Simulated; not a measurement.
**NbRu3: a trial structure relaxed**

Where does NbRu3 go from the start given, TiAl3 (D0_22) type (I4/mmm, No. 139)?

Computed with an electronic-structure code (DFT PBE, scalar-relativistic, plane waves, PAW, unless a step's input says otherwise).

## (1) The structure to begin with

The structure is tetragonal, space group I4/mmm (No. 139). The conventional cell has a = 3.749 Å, b = 3.749 Å, c = 8.374 Å, α = 90.00°, β = 90.00°, γ = 90.00°. Around Nb (site symmetry 4/mmm) lie 12 Ru at 2.65 to 2.81 Å. Around Ru (site symmetry 4/mmm) lie 4 Nb at 2.65 Å and 8 Ru at 2.81 Å. Around Ru (site symmetry -4m2) lie 8 Ru at 2.65 to 2.81 Å and 4 Nb at 2.81 Å.

As a file:

```cif
data_structure
_symmetry_space_group_name_H-M 'I4/mmm'
_symmetry_Int_Tables_number 139
_cell_length_a 3.7487
_cell_length_b 3.7487
_cell_length_c 8.3738
_cell_angle_alpha 90.000
_cell_angle_beta 90.000
_cell_angle_gamma 90.000
_cell_volume 117.68
loop_
_atom_site_label
_atom_site_type_symbol
_atom_site_symmetry_multiplicity
_atom_site_Wyckoff_symbol
_atom_site_fract_x
_atom_site_fract_y
_atom_site_fract_z
_atom_site_occupancy
Nb1 Nb 2 a 0.00000 0.00000 0.00000 1
Ru1 Ru 2 b 0.50000 0.50000 0.00000 1
Ru2 Ru 4 d 0.50000 0.00000 0.25000 1
```

## (2) Probe: one point at the start

Input file input.yaml:

```yaml
crystal:
  lattice:
    - [-1.8743578468, 1.8743578468, 4.1868772682]
    - [1.8743578468, -1.8743578468, 4.1868772682]
    - [1.8743578468, 1.8743578468, -4.1868772682]
  atoms:
    - { symbol: Nb, position: [0.0, 0.0, 0.0] }
    - { symbol: Ru, position: [0.5, 0.5, 0.0] }
    - { symbol: Ru, position: [0.25, 0.75, 0.5] }
    - { symbol: Ru, position: [0.75, 0.25, 0.5] }
basis:
  ecutwfc: 420
kpoints:
  mp_grid: { grid: [6, 6, 6] }
hamiltonian:
  xc: pbe
scf:
  occupations: { method: gaussian, width: 0.1 }
  lower_state_search: "off"
output:
  forces: true
  stress: true
  eigenvalues: true
```

The run is started by

```console
$ dft run input.yaml --threads 1 --pin off --max-ram 2560MiB --backend cpu --events-out ev --progress --plain --runs-dir out
```

Standard output, cut to the lines that bear on the results:

```text
[...]
SCF converged after 6 iterations
Free energy (F): -22188.387948 eV
[...]
E sigma→0 (E₀):  -22188.373870 eV
Entropy (-TS):   -0.028156 eV (-7.039 meV/atom)
Fermi energy:    21.602399 eV
[...]
--- Forces (eV/Å), atoms counted from 1 ---
  atom   1  Nb    -0.00000000    -0.00000000     0.00000000
  atom   2  Ru     0.00000000     0.00000000    -0.00000000
  atom   3  Ru     0.00000000     0.00000000     0.00000000
  atom   4  Ru    -0.00000000     0.00000000     0.00000000
[...]
--- Stress (GPa, compression-positive) ---
       10.802810       0.000000       0.000000
        0.000000      10.802810       0.000000
        0.000000      -0.000000     -11.115822
  P = ⅓ Tr σ = 3.4966 GPa (34.966 kbar)
--- Band table (eV; the first three rows and the last of 30) ---
[...]
```

It took 5 s on 1 thread of Arm Neoverse V1, shared host; peak memory 0.36 GiB.

The probe gives pressure 3.5 GPa, largest force 0.00 eV/Å, gap on this mesh none (metal). The gap decides the next run's mesh: 18×18×18 points.

## (3) The relaxation

Changes to input.yaml since step 2:

```diff
@@ -13,3 +13,3 @@
 kpoints:
-  mp_grid: { grid: [6, 6, 6] }
+  mp_grid: { grid: [18, 18, 18] }
 hamiltonian:
@@ -18,3 +18,2 @@
   occupations: { method: gaussian, width: 0.1 }
-  lower_state_search: "off"
 output:
@@ -23 +22,6 @@
   eigenvalues: true
+relax:
+  adjacent_minimum: "off"
+  f_tol: 0.01
+  max_steps: 80
+  cell: { stress_tol: 0.05 }
```

The run is started by

```console
$ dft run input.yaml --threads 1 --pin off --max-ram 2560MiB --backend cpu --events-out ev --progress --plain --runs-dir out
```

Standard output:

```text
Warning: RAYON_NUM_THREADS=1 ignored (pool sized by the plan → 1); use --threads N
Engine: dft, aarch64-unknown-linux-gnu
Pseudopotentials: kind: paw
Pseudopotential: Nb, paw, valence charge 13, recommended cutoff 420 eV (normal), Nb.paw
Pseudopotential: Ru, paw, valence charge 16, recommended cutoff 420 eV (normal), Ru.paw
Functional definition: PBE
  parameter kappa = 0.804
  parameter beta = 0.06672455060314922
  exchange = pbe_x(kappa = kappa, mu = beta*pi^2/3)
  correlation = pbe_c(beta = beta)
Crystal: 4 atoms, lattice volume = 58.838 Å³
Basis set: ecut = 420 eV, 1177 PW (Γ), exchange–correlation on 72×72×72 points (8 copies of the dense FFT grid, shifted against one another)
Bands: 37, of which v1, the nominal top of the filled ones, is band 31 counted from 1 (30 counted from 0)
Symmetry: 16 space group operations
Space group: I4/mmm (ITA 139), of the structure as read, at distance tolerance 3.9e-5 Å
k-points: 480 of 5832
Non-local potential: Nb, projectors of the file, l = 0: 3, l = 1: 2, l = 2: 2, l = 3: 1
Non-local potential: Ru, projectors of the file, l = 0: 3, l = 1: 2, l = 2: 2, l = 3: 1
PAW form: soft (Blöchl's): semilocal exchange-correlation on the pseudo side does not see the compensation charge
PAW one-centre angular grid: Nb, 590 points (default); XC on 64 Gauss nodes
PAW one-centre angular grid: Ru, 590 points (default); XC on 64 Gauss nodes
Initial density: superposition of atomic densities (neutral atoms: chi_scale 0, normalization atom), corrected by the library's trained network
Initial wavefunctions: pseudopotential atomic-orbital guess
Functional: x = pbe(κ = 0.804, μ = 0.2195149727645171), c = pbe(β = 0.06672455060314922)
SCF iter   1: F=—  HF=-22188.408132 eV  |F-HF|=—  |Δ(HF+E_count)|=         —  Δρ=7.85e-3  dr2=3.43e-2  ethr=1.77e-3  ⟨swp⟩=5.0  Hψ=58618  notcnv=0
preconditioner: auto → Kerker (q_TF=auto, 2.745 Å⁻¹)  [metal: Δε(μ)=0.000 eV  Ē_g=4.538 eV  σ=0.100 eV  W_gap=0.00  n_scr=14 (ndim 8)  ℏωp=26.1 eV  f_vac=0.000  D(μ)=4.69/eV (n_scr^D=44)]
SCF iter   2: F=—  HF=-22188.407513 eV  |F-HF|=—  |Δ(HF+E_count)|=   6.19e-4  Δρ=4.08e-3  dr2=1.04e-2  ethr=5.62e-5  ⟨swp⟩=1.7  Hψ=25741  notcnv=0
SCF iter   3: F=—  HF=-22188.406305 eV  |F-HF|=—  |Δ(HF+E_count)|=   1.21e-3  Δρ=5.07e-4  dr2=1.71e-4  ethr=1.70e-5  ⟨swp⟩=2.1  Hψ=22250  notcnv=0
SCF iter   4: F=—  HF=-22188.406258 eV  |F-HF|=—  |Δ(HF+E_count)|=   4.69e-5  Δρ=1.14e-4  dr2=9.70e-6  ethr=2.80e-7  ⟨swp⟩=2.1  Hψ=29988  notcnv=0
SCF iter   5: F=—  HF=-22188.406255 eV  |F-HF|=—  |Δ(HF+E_count)|=   2.92e-6  Δρ=3.51e-5  dr2=6.79e-7  ethr=1.59e-8  ⟨swp⟩=2.0  Hψ=25097  notcnv=0
SCF iter   6: F=-22188.406255 eV  HF=-22188.406255 eV  |F-HF|=4.81e-8  |Δ(HF+E_count)|=   9.54e-8  Δρ=1.02e-5  dr2=7.67e-8  ethr=1.64e-10  ⟨swp⟩=7.1  Hψ=73525  notcnv=0
SCF 1 converged in 6 iterations: F = -22188.406255 eV  dr2 = 7.67e-8
relax step   1: F+E_penalty+E_count = -22188.40625466 eV  Δ(F+E_penalty+E_count) = +0.000e0 eV  max|allowed force component| = 1.903e-29 eV/Å  Δτ_max = 0.0000 Å  P = +3.271 GPa  Ω = 58.838 Å³  (6 SCF iters, dr2 threshold 1.00e-7 eV, accepted)
Crystal: 4 atoms, lattice volume = 59.461 Å³
Initial density: handed on by an earlier stage of this run
Initial wavefunctions: those handed on with the density
iter 1 solved again at ethr=2.35e-4 eV; its pass at ethr=3.10e-3 eV (dr2=1.44e-1 eV) is discarded
SCF iter   1: F=—  HF=-22188.677451 eV  |F-HF|=—  |Δ(HF+E_count)|=         —  Δρ=1.17e-2  dr2=1.42e-1  ethr=2.35e-4  ⟨swp⟩=1.0  Hψ=89981  notcnv=0
preconditioner: auto → Kerker (q_TF=auto, 2.740 Å⁻¹)  [metal: Δε(μ)=0.008 eV  Ē_g=4.503 eV  σ=0.100 eV  W_gap=0.04  n_scr=14 (ndim 8)  ℏωp=25.9 eV  f_vac=0.000  D(μ)=3.88/eV (n_scr^D=36)]
SCF iter   2: F=—  HF=-22188.669144 eV  |F-HF|=—  |Δ(HF+E_count)|=   8.31e-3  Δρ=5.55e-3  dr2=3.65e-2  ethr=2.33e-4  ⟨swp⟩=1.0  Hψ=17760  notcnv=0
SCF iter   3: F=—  HF=-22188.666324 eV  |F-HF|=—  |Δ(HF+E_count)|=   2.82e-3  Δρ=9.04e-4  dr2=8.43e-4  ethr=5.99e-5  ⟨swp⟩=1.0  Hψ=17765  notcnv=0
SCF iter   4: F=—  HF=-22188.666204 eV  |F-HF|=—  |Δ(HF+E_count)|=   1.20e-4  Δρ=1.78e-4  dr2=1.88e-5  ethr=1.38e-6  ⟨swp⟩=2.4  Hψ=29632  notcnv=0
SCF iter   5: F=—  HF=-22188.666200 eV  |F-HF|=—  |Δ(HF+E_count)|=   4.50e-6  Δρ=4.99e-5  dr2=2.11e-6  ethr=3.08e-8  ⟨swp⟩=2.0  Hψ=26125  notcnv=0
SCF iter   6: F=-22188.666199 eV  HF=-22188.666199 eV  |F-HF|=4.80e-8  |Δ(HF+E_count)|=   2.93e-7  Δρ=1.36e-5  dr2=1.09e-7  ethr=6.56e-10  ⟨swp⟩=5.0  Hψ=66804  notcnv=0
SCF 2 converged in 6 iterations: F = -22188.666199 eV  dr2 = 1.09e-7
relax step   2: F+E_penalty+E_count = -22188.66619916 eV  Δ(F+E_penalty+E_count) = -2.599e-1 eV  max|allowed force component| = 2.602e-18 eV/Å  Δτ_max = 0.0000 Å  P = -0.898 GPa  Ω = 59.461 Å³  energy of the carried Pulay correction = -3.139e-4 eV  (6 SCF iters, dr2 threshold 4.00e-7 eV, accepted)
Crystal: 4 atoms, lattice volume = 59.052 Å³
Basis set: ecut = 420 eV, 1145 PW (Γ), exchange–correlation on 72×72×72 points (8 copies of the dense FFT grid, shifted against one another)
iter 1 solved again at ethr=2.17e-5 eV; its pass at ethr=3.10e-3 eV (dr2=1.32e-2 eV) is discarded
SCF iter   1: F=—  HF=-22188.676253 eV  |F-HF|=—  |Δ(HF+E_count)|=         —  Δρ=3.66e-3  dr2=1.15e-2  ethr=2.17e-5  ⟨swp⟩=2.0  Hψ=77205  notcnv=0
preconditioner: auto → Kerker (q_TF=auto, 2.743 Å⁻¹)  [metal: Δε(μ)=0.003 eV  Ē_g=4.528 eV  σ=0.100 eV  W_gap=0.02  n_scr=14 (ndim 8)  ℏωp=26.0 eV  f_vac=0.000  D(μ)=4.01/eV (n_scr^D=36)]
SCF iter   2: F=—  HF=-22188.675475 eV  |F-HF|=—  |Δ(HF+E_count)|=   7.79e-4  Δρ=1.56e-3  dr2=2.45e-3  ethr=1.89e-5  ⟨swp⟩=1.0  Hψ=17762  notcnv=0
SCF iter   3: F=—  HF=-22188.675290 eV  |F-HF|=—  |Δ(HF+E_count)|=   1.85e-4  Δρ=3.07e-4  dr2=7.79e-5  ethr=4.02e-6  ⟨swp⟩=1.0  Hψ=17771  notcnv=0
SCF iter   4: F=—  HF=-22188.675281 eV  |F-HF|=—  |Δ(HF+E_count)|=   9.12e-6  Δρ=4.63e-5  dr2=1.09e-6  ethr=1.28e-7  ⟨swp⟩=1.3  Hψ=18339  notcnv=0
iter 5 did not close the SCF: its close was put off for the readings that it lacked (scf_convergence_deferred on its scf_iter line)
SCF iter   5: F=-22188.675281 eV  HF=-22188.675281 eV  |F-HF|=1.43e-7  |Δ(HF+E_count)|=   2.48e-7  Δρ=1.28e-5  dr2=1.77e-7  ethr=1.79e-9  ⟨swp⟩=2.0  Hψ=30947  notcnv=0
SCF iter   6: F=-22188.675281 eV  HF=-22188.675281 eV  |F-HF|=1.60e-9  |Δ(HF+E_count)|=   1.70e-8  Δρ=3.09e-6  dr2=5.35e-9  ethr=2.91e-10  ⟨swp⟩=2.1  Hψ=52299  notcnv=0
SCF 3 converged in 6 iterations: F = -22188.675281 eV  dr2 = 5.35e-9
relax step   3: F+E_penalty+E_count = -22188.67528080 eV  Δ(F+E_penalty+E_count) = -9.082e-3 eV  max|allowed force component| = 7.806e-18 eV/Å  Δτ_max = 0.0000 Å  P = +0.864 GPa  Ω = 59.052 Å³  energy of the carried Pulay correction = -1.819e-4 eV  (6 SCF iters, dr2 threshold 4.00e-7 eV, accepted)
Crystal: 4 atoms, lattice volume = 59.242 Å³
iter 1 solved again at ethr=5.91e-7 eV; its pass at ethr=3.10e-3 eV (dr2=3.60e-4 eV) is discarded
SCF iter   1: F=—  HF=-22188.675767 eV  |F-HF|=—  |Δ(HF+E_count)|=         —  Δρ=5.71e-4  dr2=3.77e-4  ethr=5.91e-7  ⟨swp⟩=2.3  Hψ=70265  notcnv=0
preconditioner: auto → Kerker (q_TF=auto, 2.742 Å⁻¹)  [metal: Δε(μ)=0.002 eV  Ē_g=4.512 eV  σ=0.100 eV  W_gap=0.01  n_scr=14 (ndim 8)  ℏωp=26.0 eV  f_vac=0.000  D(μ)=3.93/eV (n_scr^D=36)]
SCF iter   2: F=—  HF=-22188.675735 eV  |F-HF|=—  |Δ(HF+E_count)|=   3.18e-5  Δρ=2.70e-4  dr2=8.71e-5  ethr=5.91e-7  ⟨swp⟩=1.0  Hψ=17761  notcnv=0
SCF iter   3: F=—  HF=-22188.675725 eV  |F-HF|=—  |Δ(HF+E_count)|=   9.54e-6  Δρ=3.91e-5  dr2=1.07e-6  ethr=1.43e-7  ⟨swp⟩=1.6  Hψ=18356  notcnv=0
iter 4 did not close the SCF: its close was put off for the readings that it lacked (scf_convergence_deferred on its scf_iter line)
SCF iter   4: F=-22188.675725 eV  HF=-22188.675725 eV  |F-HF|=5.34e-9  |Δ(HF+E_count)|=   1.64e-7  Δρ=6.10e-6  dr2=1.78e-8  ethr=1.76e-9  ⟨swp⟩=1.9  Hψ=20105  notcnv=0
iter 5 did not close the SCF: its close was put off for the readings that it lacked (scf_convergence_deferred on its scf_iter line)
SCF iter   5: F=-22188.675725 eV  HF=-22188.675725 eV  |F-HF|=4.26e-10  |Δ(HF+E_count)|=  7.89e-10  Δρ=1.36e-6  dr2=1.09e-9  ethr=2.91e-11  ⟨swp⟩=2.1  Hψ=30019  notcnv=0
SCF iter   6: F=-22188.675725 eV  HF=-22188.675725 eV  |F-HF|=0.00e0  |Δ(HF+E_count)|=  4.00e-11  Δρ=2.53e-7  dr2=2.54e-11  ethr=1.79e-12  ⟨swp⟩=1.0  Hψ=48614  notcnv=0
SCF 4 converged in 6 iterations: F = -22188.675725 eV  dr2 = 2.54e-11
relax step   4: F+E_penalty+E_count = -22188.67572506 eV  Δ(F+E_penalty+E_count) = -4.443e-4 eV  max|allowed force component| = 1.301e-17 eV/Å  Δτ_max = 0.0000 Å  P = +0.006 GPa  Ω = 59.242 Å³  energy of the carried Pulay correction = -2.518e-4 eV  (6 SCF iters, dr2 threshold 4.00e-7 eV, accepted)
Initial wavefunctions: pseudopotential atomic-orbital guess (no wavefunctions were taken with the density)
iter 1 solved again at ethr=5.95e-8 eV; its pass at ethr=3.10e-3 eV (dr2=3.63e-5 eV) is discarded
SCF iter   1: F=—  HF=-22188.675774 eV  |F-HF|=—  |Δ(HF+E_count)|=         —  Δρ=2.60e-4  dr2=3.54e-6  ethr=5.95e-8  ⟨swp⟩=3.0  Hψ=108879  notcnv=0
preconditioner: auto → Kerker (q_TF=auto, 2.742 Å⁻¹)  [metal: Δε(μ)=0.003 eV  Ē_g=4.511 eV  σ=0.100 eV  W_gap=0.02  n_scr=14 (ndim 8)  ℏωp=26.0 eV  f_vac=0.000  D(μ)=3.94/eV (n_scr^D=36)]
SCF iter   2: F=—  HF=-22188.675801 eV  |F-HF|=—  |Δ(HF+E_count)|=   2.66e-5  Δρ=1.27e-4  dr2=7.20e-7  ethr=5.81e-9  ⟨swp⟩=1.0  Hψ=17760  notcnv=0
SCF iter   3: F=—  HF=-22188.675810 eV  |F-HF|=—  |Δ(HF+E_count)|=   9.60e-6  Δρ=1.64e-5  dr2=2.97e-8  ethr=1.18e-9  ⟨swp⟩=2.5  Hψ=30203  notcnv=0
SCF iter   4: F=—  HF=-22188.675811 eV  |F-HF|=—  |Δ(HF+E_count)|=   1.32e-7  Δρ=1.42e-6  dr2=2.51e-10  ethr=4.87e-11  ⟨swp⟩=2.2  Hψ=26318  notcnv=0
iter 5 did not close the SCF: its close was put off for the readings that it lacked (scf_convergence_deferred on its scf_iter line)
SCF iter   5: F=-22188.675811 eV  HF=-22188.675811 eV  |F-HF|=3.64e-12  |Δ(HF+E_count)|=  5.09e-11  Δρ=1.69e-7  dr2=1.33e-11  ethr=1.00e-12  ⟨swp⟩=2.1  Hψ=27280  notcnv=0
SCF iter   6: F=-22188.675811 eV  HF=-22188.675811 eV  |F-HF|=3.64e-12  |Δ(HF+E_count)|=    0.00e0  Δρ=3.18e-8  dr2=6.28e-13  ethr=1.00e-12  ⟨swp⟩=2.0  Hψ=52098  notcnv=0
SCF 5 converged in 6 iterations: F = -22188.675811 eV  dr2 = 6.28e-13
relax step   5: F+E_penalty+E_count = -22188.67581051 eV  Δ(F+E_penalty+E_count) = -8.545e-5 eV  max|allowed force component| = 9.541e-18 eV/Å  Δτ_max = 0.0000 Å  P = +0.011 GPa  Ω = 59.242 Å³  stress off target by 1.89e-2 GPa  SCF on the basis re-selected at this cell (its energy is not comparable with the rows above)  (6 SCF iters)
basis re-selected at this cell: Δ(F+E_penalty+E_count) = -8.545e-5 eV, ΔP = +0.005 GPa vs the last step (what re-selecting the basis moved, of the pressure what is left beyond the Pulay correction that the steps carried, after the strain that the cell walked since its last selection, with what the two solves' SCF thresholds leave and, on support functions, any second-order correction that the steps lacked; it is no measure of the basis error at this ecutwfc). This SCF's stress stands 1.89e-2 GPa from its target on what of the cell is left free (relax.cell.stress_tol is 5.00e-2 GPa) and its largest allowed force component is 9.54e-18 eV/Å (relax.f_tol is 1.00e-2 eV/Å): within both
SCF converged after 6 iterations
Free energy (F): -22188.675811 eV
Harris-Foulkes:  -22188.675811 eV  (|F-HF|=3.64e-12)
Internal energy: -22188.656102 eV  (E = F + TS)
E sigma→0 (E₀):  -22188.665956 eV
Entropy (-TS):   -0.019709 eV (-4.927 meV/atom)
Fermi energy:    21.362090 eV
--- Per-component energies (eV) ---
  E_band       = -265.753442
  E_kinetic    = 1938.835693
  E_local      = -4685.180343  (includes V_loc(G=0)·N_el)
  E_nonlocal   = 1148.812130
  E_hartree    = 1518.180184
  E_xc         = -747.661599
  E_vxc        = -931.192843  (∫ρ·V_xc dr)
  E_paw        = -13455.887487  (= ΣΔE_a)
  E_vpaw       = -773.387927  (= ΣTr[D̂ρ^β])
  E_aug_tail   = -0.000492  (compensation charges beyond the density's cutoff)
  E_ewald      = -7905.754187
  E_smearing   = -0.019709  (= −TS)
  E_closure    = 0.000000  (closes the sum)
  Σ components = -22188.675811   (vs F -22188.675811, Δ=0.00e0)
--- Forces (eV/Å), atoms counted from 1 ---
  atom   1  Nb     0.00000000     0.00000000     0.00000000
  atom   2  Ru     0.00000000     0.00000000     0.00000000
  atom   3  Ru     0.00000000     0.00000000     0.00000000
  atom   4  Ru     0.00000000     0.00000000     0.00000000
  max |Σ_I F_I| component: 1.73e-17 eV/Å
--- Stress (GPa, compression-positive) ---
        0.018946       0.000000      -0.000000
        0.000000       0.018946       0.000000
        0.000000       0.000000      -0.006060
  P = ⅓ Tr σ = 0.0106 GPa (0.106 kbar)
--- Band table (eV; the first three rows and the last of 480) ---
  k-point 0: bands = ["-51.1564", "-51.0294", "-50.9788", "-33.3441", "-21.3665", "-21.2307", "-21.2307", "-21.1650", "-21.1650", "-20.9881", "-20.8237", "-20.8035", "-20.8035", "-9.4484", "-9.4484", "-9.3912", "14.2157", "15.8522", "16.3806", "17.2059", "17.2125", "18.5810", "18.5810", "18.7001", "18.7001", "19.4845", "19.9045", "19.9045", "20.9910", "21.2642", "21.9540", "23.2901", "23.6587", "24.3495", "24.7498", "24.7498", "25.1144"]
  k-point 1: bands = ["-51.1551", "-51.0293", "-50.9802", "-33.3441", "-21.3672", "-21.2289", "-21.2178", "-21.1731", "-21.1649", "-20.9817", "-20.8249", "-20.8168", "-20.8023", "-9.4528", "-9.4488", "-9.3914", "14.3020", "15.9162", "16.4430", "17.2642", "17.2647", "18.5023", "18.6152", "18.6402", "18.7377", "19.5304", "19.8717", "19.8960", "21.0202", "21.2692", "21.9017", "23.3021", "23.5335", "23.8449", "24.2333", "24.7403", "25.7788"]
  k-point 2: bands = ["-51.1516", "-51.0289", "-50.9840", "-33.3444", "-21.3703", "-21.2222", "-21.1942", "-21.1804", "-21.1652", "-20.9655", "-20.8549", "-20.8289", "-20.7992", "-9.4642", "-9.4499", "-9.3920", "14.5538", "16.0883", "16.6390", "17.4185", "17.4346", "18.2847", "18.3690", "18.8170", "18.8252", "19.6559", "19.8068", "19.9159", "21.0233", "21.2690", "21.7547", "22.8661", "23.2568", "23.3093", "23.9197", "24.6924", "25.2691"]
  k-point 479: bands = ["-51.1176", "-51.0682", "-50.9791", "-33.3482", "-21.3567", "-21.3567", "-21.1096", "-21.0764", "-21.0106", "-21.0106", "-20.9791", "-20.8309", "-20.8309", "-9.4391", "-9.4391", "-9.4224", "15.7406", "15.9003", "16.3629", "16.3629", "16.5176", "16.6101", "17.5389", "17.9113", "20.1818", "20.8282", "20.9641", "20.9641", "21.7940", "21.7940", "22.2555", "22.7611", "23.6549", "24.6513", "24.9164", "25.1517", "25.1517"]
--- Relaxed structure (4 steps of the walk, 4 accepted, 1 SCFs on fresh bases) ---
  F+E_penalty+E_count = -22188.67581051 eV   max|allowed force component| = 9.541e-18 eV/Å   (the final SCF, on the basis selected at the relaxed cell)
  cell:  # Å, volume = 59.2416 Å³
    - [-1.9412225904190392, 1.9412225904190392, 3.930214074678763]
    - [1.9412225904190392, -1.9412225904190392, 3.930214074678763]
    - [1.9412225904190392, 1.9412225904190392, -3.930214074678763]
  atoms:
    - { symbol: Nb, position: [1.361400762546846e-35, 3.399301492651582e-34, 3.255133959037987e-34] }
    - { symbol: Ru, position: [0.5, 0.5, 1.8703261825818065e-34] }
    - { symbol: Ru, position: [0.24999999999999997, 0.7500000000000001, 0.5000000000000001] }
    - { symbol: Ru, position: [0.7500000000000001, 0.24999999999999997, 0.5000000000000001] }
```

Run time: 5.4 min. Hardware: 1 thread of Arm Neoverse V1, shared host; peak memory 0.95 GiB.

The steps of the relaxation:

| step | energy from step 1 (eV/cell) | largest force component (eV/Å) | pressure (GPa) | volume (Å³) |
| --- | --- | --- | --- | --- |
| 1 | 0.0000 | 0.0000 | 3.27 | 58.84 |
| 2 | -0.2599 | 0.0000 | -0.90 | 59.46 |
| 3 | -0.2690 | 0.0000 | 0.86 | 59.05 |
| 4 | -0.2695 | 0.0000 | 0.01 | 59.24 |
| 5 | -0.2696 | 0.0000 | 0.01 | 59.24 |

Step 1 is the start. Step 5 repeats the geometry before it on a plane-wave basis chosen anew for that cell, so its energy need not be comparable with the rows above.

Lengths and angles in the start's conventional setting:

|  | before | after | change |
| --- | --- | --- | --- |
| a (Å) | 3.749 | 3.882 | +3.6 % |
| b (Å) | 3.749 | 3.882 | +3.6 % |
| c (Å) | 8.374 | 7.860 | -6.1 % |
| volume (Å³/atom) | 14.71 | 14.81 | +0.7 % |
| shortest distance (Å) | 2.651 | 2.745 | +3.6 % |
| space group (0.01 Å) | I4/mmm | I4/mmm | same |

The run keeps the 16 symmetry operations of the start, so it could not have lowered the symmetry.

(Part 1 of 2 ends here.)
